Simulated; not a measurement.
# Ionising uranium step by step, U⁴⁶⁺ to U⁶⁸⁺

The task here is to estimate one member of a computed series from the others.

Program: a radial shooting solver on a logarithmic mesh, Libxc functionals. Level of theory: scalar-relativistic Kohn-Sham, PBEsol, spin-polarised, spherical densities, finite nucleus; open shells are filled with parallel spins first. These are calculated values, not measurements, unless marked.

**The atom as given**

```
element             : uranium (Z = 92)
charges             : 46 to 68
first configuration : [Kr] 4d10
last configuration  : [Ar] 3d6
```

Outer shells as boxes (Hund's rule):

U⁴⁶⁺
```
[Kr] core
4d [↑↓][↑↓][↑↓][↑↓][↑↓]
```

U⁶⁸⁺
```
[Ar] core
3d [↑↓][↑ ][↑ ][↑ ][↑ ]
```

The first run:

Settings of this run:

```text
Z 92
configuration [Kr] 4d10 5s0 5p0
relativity scalar-relativistic
functional pbe_sol,pbe_sol
spin polarised
nucleus finite rms 5.8571 fm
c 137.035999084
```

Steps of the session up to this table: U⁴⁶⁺, [Kr] 4d10.

One of the session's tables, all rows but one given; the rest of the session is left out.

It belongs to the step «U⁴⁶⁺, [Kr] 4d10». From the orbitals of this run (lengths in bohr):

```
level     <r>  outermost maximum (interpolated)  90 % within  nodes
   3s  0.1470                             0.136        0.216      2
   3p  0.1508                             0.139        0.225      1
   3d  0.1370                             0.114        0.211      0
   4s       ?                                 ?            ?      ?
   4p  0.3180                             0.310        0.455      2
   4d  0.3184                             0.307        0.464      1
   5s  0.5311                             0.541        0.737      4
   5p  0.5611                             0.574        0.781      3
```

**Question.** Estimate the row for 4s.

As computed: <r>: 0.3017; outermost maximum (interpolated): 0.294; 90 % within: 0.428; nodes: 3. In the column «<r>» it lies between 3p (0.1508) and 4p (0.3180).

Caveats from the session: Open shells are spherical and high-spin; term and fine-structure splittings are not resolved.

Timing: 23 timed runs behind this needed 0.14 to 0.22 s of wall time each (median 0.19 s), on one thread (processor not recorded).
